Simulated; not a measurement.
# Na5Ir: what a guessed cell relaxes into

Where does this trial cell of Na5Ir go when cell and atoms are let free, and does the end survive a random kick?

Computed with an electronic-structure code (DFT PBE, scalar-relativistic, plane waves, PAW, unless a step's input says otherwise).

**1. The system as given**

The structure is trigonal, space group R32 (No. 155). The conventional cell has a = 4.926 Å, b = 4.926 Å, c = 13.866 Å, α = 90.00°, β = 90.00°, γ = 120.00°. Na (site symmetry 3) has 9 Na at 2.82 to 2.85 Å and 3 Ir at 2.84 Å in its first shell of neighbours. Around Na (site symmetry 2) lie 10 Na at 2.78 to 2.87 Å and 2 Ir at 2.85 Å. Around Ir (site symmetry 32) lie 12 Na at 2.84 to 2.85 Å.

As a file:

```cif
data_structure
_symmetry_space_group_name_H-M 'R32:H'
_symmetry_Int_Tables_number 155
_cell_length_a 4.9262
_cell_length_b 4.9262
_cell_length_c 13.8663
_cell_angle_alpha 90.000
_cell_angle_beta 90.000
_cell_angle_gamma 120.000
_cell_volume 291.41
loop_
_atom_site_label
_atom_site_type_symbol
_atom_site_symmetry_multiplicity
_atom_site_Wyckoff_symbol
_atom_site_fract_x
_atom_site_fract_y
_atom_site_fract_z
_atom_site_occupancy
Na1 Na 6 c 0.00000 0.00000 0.66930 1
Na2 Na 9 e 0.66667 0.00698 0.83333 1
Ir1 Ir 3 a 0.00000 0.00000 0.00000 1
```

Recipe of the guess: species swapped into a database cell of SnAu5 (R32, No. 155), with Ir on the Sn sites and Na on the Au sites. The dimensions are guesses.

**2. Probe: one point on a coarse mesh**

Contents of input.yaml:

```yaml
crystal:
  lattice:
    - [2.46309129, 1.42206642, 4.62208524]
    - [-2.46309129, 1.42206642, 4.62208524]
    - [0.0, -2.84413284, 4.62208524]
  atoms:
    - { symbol: Na, position: [0.66930002, 0.66930002, 0.66930002] }
    - { symbol: Na, position: [0.33069998, 0.33069998, 0.33069998] }
    - { symbol: Na, position: [0.5, 0.17365001, 0.82634999] }
    - { symbol: Na, position: [0.82634999, 0.5, 0.17365001] }
    - { symbol: Na, position: [0.17365001, 0.82634999, 0.5] }
    - { symbol: Ir, position: [0.0, 0.0, 0.0] }
basis:
  ecutwfc: 420
kpoints:
  mp_grid: { grid: [6, 6, 6] }
hamiltonian:
  xc: pbe
scf:
  occupations: { method: gaussian, width: 0.1 }
  lower_state_search: "off"
output:
  forces: true
  stress: true
  eigenvalues: true
```

Started as:

```sh
dft run input.yaml --threads 1 --pin off --max-ram 2560MiB --backend cpu --events-out ev --progress --plain --runs-dir out
```

Log, shortened:

```text
Warning: RAYON_NUM_THREADS=1 ignored (pool sized by the plan → 1); use --threads N
[...]
Pseudopotentials: kind: paw
Pseudopotential: Na, paw, valence charge 9, recommended cutoff 420 eV (normal), Na.paw
Pseudopotential: Ir, paw, valence charge 17, recommended cutoff 420 eV (normal), Ir.paw
Functional definition: PBE
[...]
Crystal: 6 atoms, lattice volume = 97.138 Å³
Basis set: ecut = 420 eV, 1881 PW (Γ), exchange–correlation on 80×80×80 points (8 copies of the dense FFT grid, shifted against one another)
Bands: 38, of which v1, the nominal top of the filled ones, is band 31 counted from 1 (30 counted from 0)
Symmetry: 6 space group operations
Space group: R32 (ITA 155), of the structure as read, at distance tolerance 4.6e-5 Å
[...]
SCF converged after 6 iterations
Free energy (F): -19363.208504 eV
[...]
E sigma→0 (E₀):  -19363.205042 eV
Entropy (-TS):   -0.006924 eV (-1.154 meV/atom)
Fermi energy:    8.986708 eV
[...]
--- Forces (eV/Å), atoms counted from 1 ---
  atom   1  Na     0.00000000     0.00000000     0.04495296
  atom   2  Na     0.00000000    -0.00000000    -0.04495296
  atom   3  Na     0.14040227    -0.24318386    -0.00000000
  atom   4  Na     0.14040227     0.24318386     0.00000000
  atom   5  Na    -0.28080454     0.00000000     0.00000000
  atom   6  Ir    -0.00000000     0.00000000     0.00000000
[...]
--- Stress (GPa, compression-positive) ---
       19.397079      -0.000000       0.000000
        0.000000      19.397079       0.000000
        0.000000       0.000000      17.929345
  P = ⅓ Tr σ = 18.9078 GPa (189.078 kbar)
--- Band table (eV; the first three rows and the last of 32) ---
[...]
```

Run time: 15 s. Hardware: 1 thread of Intel Xeon at 2.50GHz (Skylake/Cascade Lake), shared host; peak memory 0.39 GiB.

Read-out: pressure 18.9 GPa, largest force 0.28 eV/Å, gap on this mesh none (metal). A cheap, loose relaxation comes first.

**3. Coarse relaxation**

Changes to input.yaml since step 2:

```diff
@@ -25 +25,6 @@
   eigenvalues: true
+relax:
+  adjacent_minimum: "off"
+  f_tol: 0.04
+  max_steps: 70
+  cell: { stress_tol: 0.4 }
```

Started as:

```sh
dft run input.yaml --threads 1 --pin off --max-ram 2560MiB --backend cpu --events-out ev --progress --plain --runs-dir out
```

Log:

```text
Warning: RAYON_NUM_THREADS=1 ignored (pool sized by the plan → 1); use --threads N
Engine: dft, x86_64-unknown-linux-gnu
[... 4 set-up lines as earlier in the session ...]
  parameter kappa = 0.804
  parameter beta = 0.06672455060314922
  exchange = pbe_x(kappa = kappa, mu = beta*pi^2/3)
  correlation = pbe_c(beta = beta)
Crystal: 6 atoms, lattice volume = 97.138 Å³
Basis set: ecut = 420 eV, 1881 PW (Γ), exchange–correlation on 80×80×80 points (8 copies of the dense FFT grid, shifted against one another)
Bands: 38, of which v1, the nominal top of the filled ones, is band 31 counted from 1 (30 counted from 0)
[... 2 set-up lines as earlier in the session ...]
k-points: 32 of 216 (time reversal used)
Non-local potential: Na, projectors of the file, l = 0: 3, l = 1: 2, l = 2: 1
Non-local potential: Ir, projectors of the file, l = 0: 3, l = 1: 2, l = 2: 2, l = 3: 1
PAW form: soft (Blöchl's): semilocal exchange-correlation on the pseudo side does not see the compensation charge
PAW one-centre angular grid: Na, 110 points (default); XC on 64 Gauss nodes
PAW one-centre angular grid: Ir, 590 points (default); XC on 64 Gauss nodes
Initial density: superposition of atomic densities (neutral atoms: chi_scale 0, normalization atom), corrected by the library's trained network
Initial wavefunctions: pseudopotential atomic-orbital guess
Functional: x = pbe(κ = 0.804, μ = 0.2195149727645171), c = pbe(β = 0.06672455060314922)
SCF iter   1: F=—  HF=-19363.208369 eV  |F-HF|=—  |Δ(HF+E_count)|=         —  Δρ=2.41e-3  dr2=6.65e-3  ethr=1.77e-3  ⟨swp⟩=6.2  Hψ=4389  notcnv=0  defer=1
preconditioner: auto → Resta (q_TF=auto, 2.532 Å⁻¹)  ε∞=2.4  [insulator: Δε(μ)=0.175 eV  Ē_g=21.055 eV  σ=0.100 eV  W_gap=0.56  n_scr=20 (ndim 8)  ℏωp=25.0 eV  f_vac=0.000  D(μ)=1.37/eV (n_scr^D=8)  ε∞_Penn≈2.4]
SCF iter   2: F=—  HF=-19363.208736 eV  |F-HF|=—  |Δ(HF+E_count)|=   3.67e-4  Δρ=1.20e-3  dr2=1.80e-3  ethr=1.07e-5  ⟨swp⟩=2.0  Hψ=1639  notcnv=0  defer=1
SCF iter   3: F=—  HF=-19363.208492 eV  |F-HF|=—  |Δ(HF+E_count)|=   2.43e-4  Δρ=2.43e-4  dr2=8.20e-5  ethr=2.90e-6  ⟨swp⟩=2.0  Hψ=1371  notcnv=0  defer=1
SCF iter   4: F=—  HF=-19363.208503 eV  |F-HF|=—  |Δ(HF+E_count)|=   1.11e-5  Δρ=6.45e-5  dr2=3.88e-6  ethr=1.32e-7  ⟨swp⟩=2.1  Hψ=1847  notcnv=0  defer=1
SCF iter   5: F=—  HF=-19363.208504 eV  |F-HF|=—  |Δ(HF+E_count)|=   4.92e-7  Δρ=1.47e-5  dr2=2.95e-7  ethr=6.26e-9  ⟨swp⟩=2.0  Hψ=1320  notcnv=0  defer=1
SCF iter   6: F=-19363.208504 eV  HF=-19363.208504 eV  |F-HF|=3.25e-9  |Δ(HF+E_count)|=   2.86e-8  Δρ=2.58e-6  dr2=5.09e-9  ethr=1.61e-10  ⟨swp⟩=7.3  Hψ=4579  notcnv=0
SCF 1 converged in 6 iterations: F = -19363.208504 eV  dr2 = 5.09e-9
relax step   1: F+E_penalty+E_count = -19363.20850393 eV  Δ(F+E_penalty+E_count) = +0.000e0 eV  max|allowed force component| = 2.808e-1 eV/Å  Δτ_max = 0.0000 Å  P = +18.908 GPa  Ω = 97.138 Å³  (6 SCF iters, dr2 threshold 1.00e-7 eV, accepted)
Crystal: 6 atoms, lattice volume = 111.311 Å³
Basis set: ecut = 420 eV, 2213 PW (Γ), exchange–correlation on 80×80×80 points (8 copies of the dense FFT grid, shifted against one another)
Initial density: handed on by an earlier stage of this run
Initial wavefunctions: those handed on with the density
iter 1 solved again at ethr=8.83e-5 eV; its pass at ethr=3.10e-3 eV (dr2=5.48e-2 eV) is discarded
SCF iter   1: F=—  HF=-19364.433838 eV  |F-HF|=—  |Δ(HF+E_count)|=         —  Δρ=6.46e-3  dr2=5.81e-2  ethr=8.83e-5  ⟨swp⟩=1.0  Hψ=5566  notcnv=0
preconditioner: auto → Resta (q_TF=auto, 2.475 Å⁻¹)  ε∞=7.9  [insulator: Δε(μ)=0.188 eV  Ē_g=5.013 eV  σ=0.100 eV  W_gap=0.60  n_scr=26 (ndim 8)  ℏωp=13.2 eV  f_vac=0.000  D(μ)=1.43/eV (n_scr^D=8)  ε∞_Penn≈7.9]
SCF iter   2: F=—  HF=-19364.425346 eV  |F-HF|=—  |Δ(HF+E_count)|=   8.49e-3  Δρ=2.83e-3  dr2=9.56e-3  ethr=8.83e-5  ⟨swp⟩=2.0  Hψ=1308  notcnv=0
SCF iter   3: F=—  HF=-19364.424031 eV  |F-HF|=—  |Δ(HF+E_count)|=   1.32e-3  Δρ=6.13e-4  dr2=7.04e-4  ethr=1.54e-5  ⟨swp⟩=2.0  Hψ=1394  notcnv=0
SCF iter   4: F=—  HF=-19364.424015 eV  |F-HF|=—  |Δ(HF+E_count)|=   1.57e-5  Δρ=2.08e-4  dr2=4.70e-5  ethr=1.14e-6  ⟨swp⟩=2.0  Hψ=1330  notcnv=0
SCF iter   5: F=—  HF=-19364.424009 eV  |F-HF|=—  |Δ(HF+E_count)|=   6.07e-6  Δρ=6.20e-5  dr2=4.68e-6  ethr=7.58e-8  ⟨swp⟩=2.0  Hψ=2074  notcnv=0
SCF iter   6: F=-19364.424009 eV  HF=-19364.424009 eV  |F-HF|=5.42e-8  |Δ(HF+E_count)|=   2.95e-7  Δρ=1.66e-5  dr2=2.90e-7  ethr=9.68e-10  ⟨swp⟩=5.4  Hψ=4419  notcnv=0
SCF 2 converged in 6 iterations: F = -19364.424009 eV  dr2 = 2.90e-7
relax step   2: F+E_penalty+E_count = -19364.42400908 eV  Δ(F+E_penalty+E_count) = -1.216e0 eV  max|allowed force component| = 2.698e-1 eV/Å  Δτ_max = 0.0135 Å  P = +9.232 GPa  Ω = 111.311 Å³  energy of the carried Pulay correction = -1.396e-3 eV  (6 SCF iters, dr2 threshold 6.00e-7 eV, accepted)
Crystal: 6 atoms, lattice volume = 127.001 Å³
Basis set: ecut = 420 eV, 2471 PW (Γ), exchange–correlation on 80×80×80 points (8 copies of the dense FFT grid, shifted against one another)
iter 1 solved again at ethr=3.22e-4 eV; its pass at ethr=3.10e-3 eV (dr2=2.00e-1 eV) is discarded
SCF iter   1: F=—  HF=-19365.069597 eV  |F-HF|=—  |Δ(HF+E_count)|=         —  Δρ=9.62e-3  dr2=2.06e-1  ethr=3.22e-4  ⟨swp⟩=1.0  Hψ=5549  notcnv=0
preconditioner: auto → Resta (q_TF=auto, 2.421 Å⁻¹)  ε∞=8.2  [insulator: Δε(μ)=0.194 eV  Ē_g=4.596 eV  σ=0.100 eV  W_gap=0.65  n_scr=26 (ndim 8)  ℏωp=12.3 eV  f_vac=0.000  D(μ)=1.51/eV (n_scr^D=8)  ε∞_Penn≈8.2]
SCF iter   2: F=—  HF=-19365.046879 eV  |F-HF|=—  |Δ(HF+E_count)|=   2.27e-2  Δρ=4.20e-3  dr2=3.66e-2  ethr=3.22e-4  ⟨swp⟩=1.1  Hψ=1223  notcnv=0
SCF iter   3: F=—  HF=-19365.042710 eV  |F-HF|=—  |Δ(HF+E_count)|=   4.17e-3  Δρ=5.94e-4  dr2=4.36e-4  ethr=5.91e-5  ⟨swp⟩=2.0  Hψ=1378  notcnv=0
SCF iter   4: F=—  HF=-19365.042781 eV  |F-HF|=—  |Δ(HF+E_count)|=   7.04e-5  Δρ=2.24e-4  dr2=7.46e-5  ethr=7.03e-7  ⟨swp⟩=2.0  Hψ=2015  notcnv=0
SCF iter   5: F=—  HF=-19365.042773 eV  |F-HF|=—  |Δ(HF+E_count)|=   7.80e-6  Δρ=6.94e-5  dr2=1.06e-5  ethr=1.20e-7  ⟨swp⟩=2.4  Hψ=2007  notcnv=0
SCF iter   6: F=—  HF=-19365.042773 eV  |F-HF|=—  |Δ(HF+E_count)|=   1.23e-7  Δρ=4.01e-5  dr2=3.79e-6  ethr=1.71e-8  ⟨swp⟩=2.7  Hψ=2027  notcnv=0
SCF iter   7: F=-19365.042773 eV  HF=-19365.042773 eV  |F-HF|=1.35e-10  |Δ(HF+E_count)|=   4.03e-7  Δρ=4.04e-6  dr2=2.50e-8  ethr=9.68e-10  ⟨swp⟩=2.9  Hψ=3800  notcnv=0
SCF 3 converged in 7 iterations: F = -19365.042773 eV  dr2 = 2.50e-8
relax step   3: F+E_penalty+E_count = -19365.04277278 eV  Δ(F+E_penalty+E_count) = -6.188e-1 eV  max|allowed force component| = 1.351e-1 eV/Å  Δτ_max = 0.0564 Å  P = +3.093 GPa  Ω = 127.001 Å³  energy of the carried Pulay correction = -2.738e-3 eV  (7 SCF iters, dr2 threshold 6.00e-7 eV, accepted)
[... 12 lines left out ...]
relax step   4: F+E_penalty+E_count = -19365.17238144 eV  Δ(F+E_penalty+E_count) = -1.296e-1 eV  max|allowed force component| = 6.656e-2 eV/Å  Δτ_max = 0.0561 Å  P = +0.261 GPa  Ω = 137.113 Å³  energy of the carried Pulay correction = -3.510e-3 eV  (7 SCF iters, dr2 threshold 6.00e-7 eV, accepted)
[... 12 lines left out ...]
relax step   5: F+E_penalty+E_count = -19365.18111106 eV  Δ(F+E_penalty+E_count) = -8.730e-3 eV  max|allowed force component| = 2.994e-2 eV/Å  Δτ_max = 0.0322 Å  P = -0.104 GPa  Ω = 138.655 Å³  energy of the carried Pulay correction = -3.622e-3 eV  (6 SCF iters, dr2 threshold 2.77e-7 eV, accepted)
[... 12 lines left out ...]
relax step   6: F+E_penalty+E_count = -19365.18378740 eV  Δ(F+E_penalty+E_count) = -2.676e-3 eV  max|allowed force component| = 5.362e-3 eV/Å  Δτ_max = 0.0262 Å  P = -0.053 GPa  Ω = 138.598 Å³  energy of the carried Pulay correction = -3.617e-3 eV  (7 SCF iters, accepted)
[... 12 lines left out ...]
relax step   7: F+E_penalty+E_count = -19365.25715313 eV  Δ(F+E_penalty+E_count) = -7.337e-2 eV  max|allowed force component| = 4.956e-3 eV/Å  Δτ_max = 0.0000 Å  P = +1.073 GPa  Ω = 138.598 Å³  stress off target by 1.23e0 GPa  SCF on the basis re-selected at this cell (its energy is not comparable with the rows above)  (7 SCF iters)
[... 12 lines left out ...]
relax step   8: F+E_penalty+E_count = -19365.28165191 eV  Δ(F+E_penalty+E_count) = -2.450e-2 eV  max|allowed force component| = 2.161e-2 eV/Å  Δτ_max = 0.0170 Å  P = +0.202 GPa  Ω = 144.265 Å³  energy of the carried Pulay correction = -4.434e-4 eV  (6 SCF iters, dr2 threshold 6.00e-7 eV, accepted)
iter 1 solved again at ethr=7.54e-8 eV; its pass at ethr=3.10e-3 eV (dr2=4.67e-5 eV) is discarded
SCF iter   1: F=—  HF=-19365.278697 eV  |F-HF|=—  |Δ(HF+E_count)|=         —  Δρ=4.18e-4  dr2=5.84e-6  ethr=7.54e-8  ⟨swp⟩=3.0  Hψ=7018  notcnv=0
preconditioner: auto → Kerker (q_TF=auto, 2.370 Å⁻¹)  [metal: Δε(μ)=0.133 eV  Ē_g=4.119 eV  σ=0.100 eV  W_gap=0.49  n_scr=26 (ndim 8)  ℏωp=11.6 eV  f_vac=0.000  D(μ)=1.57/eV (n_scr^D=8)]
SCF iter   2: F=—  HF=-19365.281117 eV  |F-HF|=—  |Δ(HF+E_count)|=   2.42e-3  Δρ=2.12e-4  dr2=2.06e-6  ethr=9.42e-9  ⟨swp⟩=2.1  Hψ=1869  notcnv=0
SCF iter   3: F=—  HF=-19365.281863 eV  |F-HF|=—  |Δ(HF+E_count)|=   7.46e-4  Δρ=1.32e-5  dr2=2.38e-7  ethr=3.33e-9  ⟨swp⟩=2.0  Hψ=1926  notcnv=0
SCF iter   4: F=—  HF=-19365.281864 eV  |F-HF|=—  |Δ(HF+E_count)|=   1.61e-6  Δρ=4.83e-6  dr2=7.89e-8  ethr=3.84e-10  ⟨swp⟩=1.0  Hψ=1217  notcnv=0
iter 5 did not close the SCF: its close was put off for the readings that it lacked (scf_convergence_deferred on its scf_iter line)
SCF iter   5: F=-19365.281864 eV  HF=-19365.281864 eV  |F-HF|=2.50e-9  |Δ(HF+E_count)|=   1.24e-8  Δρ=8.93e-7  dr2=3.50e-9  ethr=1.27e-10  ⟨swp⟩=2.0  Hψ=1316  notcnv=0
SCF iter   6: F=-19365.281864 eV  HF=-19365.281864 eV  |F-HF|=2.33e-10  |Δ(HF+E_count)|=  3.64e-11  Δρ=2.89e-7  dr2=3.24e-10  ethr=5.65e-12  ⟨swp⟩=2.1  Hψ=3559  notcnv=0
SCF 9 converged in 6 iterations: F = -19365.281864 eV  dr2 = 3.24e-10
relax step   9: F+E_penalty+E_count = -19365.28186436 eV  Δ(F+E_penalty+E_count) = -2.124e-4 eV  max|allowed force component| = 2.165e-2 eV/Å  Δτ_max = 0.0000 Å  P = +0.189 GPa  Ω = 144.265 Å³  stress off target by 2.71e-1 GPa  SCF on the basis re-selected at this cell (its energy is not comparable with the rows above)  (6 SCF iters)
basis re-selected at this cell: Δ(F+E_penalty+E_count) = -2.124e-4 eV, ΔP = -0.013 GPa vs the last step (what re-selecting the basis moved, of the pressure what is left beyond the Pulay correction that the steps carried, after the strain that the cell walked since its last selection, with what the two solves' SCF thresholds leave and, on support functions, any second-order correction that the steps lacked; it is no measure of the basis error at this ecutwfc). This SCF's stress stands 2.71e-1 GPa from its target on what of the cell is left free (relax.cell.stress_tol is 4.00e-1 GPa) and its largest allowed force component is 2.16e-2 eV/Å (relax.f_tol is 4.00e-2 eV/Å): within both
SCF converged after 6 iterations
Free energy (F): -19365.281864 eV
Harris-Foulkes:  -19365.281864 eV  (|F-HF|=2.33e-10)
Internal energy: -19365.274017 eV  (E = F + TS)
E sigma→0 (E₀):  -19365.277941 eV
Entropy (-TS):   -0.007847 eV (-1.308 meV/atom)
Fermi energy:    4.981390 eV
--- Per-component energies (eV) ---
  E_band       = -1421.228516
  E_kinetic    = 1227.193884
  E_local      = -8624.008458  (includes V_loc(G=0)·N_el)
  E_nonlocal   = 652.689695
  E_hartree    = 3150.865725
  E_xc         = -460.201101
  E_vxc        = -546.788577  (∫ρ·V_xc dr)
  E_paw        = -10539.819248  (= ΣΔE_a)
  E_vpaw       = -432.046061  (= ΣTr[D̂ρ^β])
  E_aug_tail   = -0.000093  (compensation charges beyond the density's cutoff)
  E_ewald      = -4771.994421
  E_smearing   = -0.007847  (= −TS)
  E_closure    = 0.000000  (closes the sum)
  Σ components = -19365.281864   (vs F -19365.281864, Δ=0.00e0)
--- Forces (eV/Å), atoms counted from 1 ---
  atom   1  Na     0.00000000    -0.00000000    -0.00419358
  atom   2  Na    -0.00000000     0.00000000     0.00419358
  atom   3  Na     0.01082359    -0.01874702    -0.00000000
  atom   4  Na     0.01082359     0.01874702    -0.00000000
  atom   5  Na    -0.02164719     0.00000000     0.00000000
  atom   6  Ir     0.00000000     0.00000000     0.00000000
  max |Σ_I F_I| component: 1.91e-17 eV/Å
--- Stress (GPa, compression-positive) ---
        0.148191       0.000000      -0.000000
        0.000000       0.148191      -0.000000
       -0.000000      -0.000000       0.271129
  P = ⅓ Tr σ = 0.1892 GPa (1.892 kbar)
--- Band table (eV; the first three rows and the last of 32) ---
  k-point 0: bands = ["-85.0732", "-47.4519", "-47.4412", "-47.4412", "-47.2705", "-47.2656", "-42.0111", "-41.9740", "-41.9740", "-19.4750", "-19.4323", "-19.4323", "-19.4041", "-19.3732", "-19.3732", "-19.3503", "-19.2953", "-19.2953", "-19.2384", "-19.2284", "-19.1846", "-19.1846", "-19.1453", "-19.1453", "0.7397", "4.0693", "4.2184", "4.2184", "4.3331", "4.3331", "6.4021", "6.5739", "7.5484", "7.5484", "7.7573", "8.8694", "8.9960", "8.9960"]
  k-point 1: bands = ["-85.0732", "-47.4512", "-47.4418", "-47.4413", "-47.2702", "-47.2659", "-42.0111", "-41.9740", "-41.9740", "-19.4749", "-19.4390", "-19.4252", "-19.3957", "-19.3780", "-19.3744", "-19.3459", "-19.2996", "-19.2963", "-19.2390", "-19.2299", "-19.1848", "-19.1828", "-19.1478", "-19.1446", "0.9340", "4.0803", "4.1577", "4.2360", "4.3061", "4.3334", "5.5693", "6.6533", "7.2009", "7.4533", "7.8809", "8.0820", "8.9937", "9.4778"]
  k-point 2: bands = ["-85.0732", "-47.4493", "-47.4434", "-47.4416", "-47.2695", "-47.2666", "-42.0111", "-41.9740", "-41.9740", "-19.4735", "-19.4427", "-19.4111", "-19.3964", "-19.3829", "-19.3759", "-19.3344", "-19.3089", "-19.2993", "-19.2398", "-19.2338", "-19.1845", "-19.1792", "-19.1534", "-19.1434", "1.4830", "3.7587", "4.1208", "4.1932", "4.3025", "4.4258", "4.4919", "6.5753", "6.9470", "7.1131", "7.2853", "8.6005", "8.7220", "9.3181"]
  k-point 31: bands = ["-85.0732", "-47.4518", "-47.4412", "-47.4412", "-47.2707", "-47.2656", "-42.0110", "-41.9740", "-41.9740", "-19.4682", "-19.4335", "-19.4335", "-19.3970", "-19.3708", "-19.3708", "-19.3332", "-19.2937", "-19.2937", "-19.2561", "-19.2445", "-19.1866", "-19.1866", "-19.1461", "-19.1461", "1.8714", "2.7485", "4.1575", "4.1954", "4.1954", "4.3979", "4.3979", "7.2054", "7.2054", "7.5571", "7.6081", "8.6232", "8.6232", "10.9460"]
--- Relaxed structure (7 steps of the walk, 7 accepted, 2 SCFs on fresh bases) ---
  F+E_penalty+E_count = -19365.28186436 eV   max|allowed force component| = 2.165e-2 eV/Å   (the final SCF, on the basis selected at the relaxed cell)
  cell:  # Å, volume = 144.2650 Å³
    - [2.8548443518999727, 1.6482451550639317, 5.109819987632232]
    - [-2.8548443518999727, 1.6482451550639317, 5.109819987632232]
    - [-1.3082135310748293e-33, -3.2964903101278633, 5.109819987632232]
  atoms:
    - { symbol: Na, position: [0.6584850574477031, 0.6584850574477031, 0.6584850574477031] }
    - { symbol: Na, position: [0.3415149425522967, 0.3415149425522967, 0.3415149425522967] }
    - { symbol: Na, position: [0.49999999999999994, 0.13297415793331674, 0.867025842066683] }
    - { symbol: Na, position: [0.867025842066683, 0.4999999999999999, 0.13297415793331674] }
    - { symbol: Na, position: [0.1329741579333168, 0.867025842066683, 0.49999999999999994] }
    - { symbol: Ir, position: [4.901992029119287e-19, 2.067445499183887e-20, -3.544937101545402e-19] }
```

It took 3.1 min on 1 thread of Intel Xeon at 2.50GHz (Skylake/Cascade Lake), shared host; peak memory 0.48 GiB.

Step by step:

```
step  energy from step 1 (eV/cell)  largest force component (eV/Å)  pressure (GPa)  volume (Å³)
   1                        0.0000                          0.2808           18.91        97.14
   2                       -1.2155                          0.2698            9.23       111.31
   3                       -1.8343                          0.1351            3.09       127.00
   4                       -1.9639                          0.0666            0.26       137.11
   5                       -1.9726                          0.0299           -0.10       138.66
   6                       -1.9753                          0.0054           -0.05       138.60
   7                       -2.0486                          0.0050            1.07       138.60
   8                       -2.0731                          0.0216            0.20       144.27
   9                       -2.0734                          0.0216            0.19       144.27
```

Step 1 is the start. Steps 7, 9 each repeat the geometry before them on a plane-wave basis chosen anew, so the energy can jump there without any move.

Lengths and angles in the start's conventional setting:

|  | before | after | change |
| --- | --- | --- | --- |
| a (Å) | 4.926 | 5.710 | +15.9 % |
| b (Å) | 4.926 | 5.710 | +15.9 % |
| c (Å) | 13.866 | 15.329 | +10.6 % |
| volume (Å³/atom) | 16.19 | 24.04 | +48.5 % |
| shortest distance (Å) | 2.785 | 3.134 | +12.5 % |
| space group (0.01 Å) | R32 | R32 | same |

The run keeps the 6 symmetry operations of the start, so it could not have lowered the symmetry.

(Part 1 of 3 ends here.)
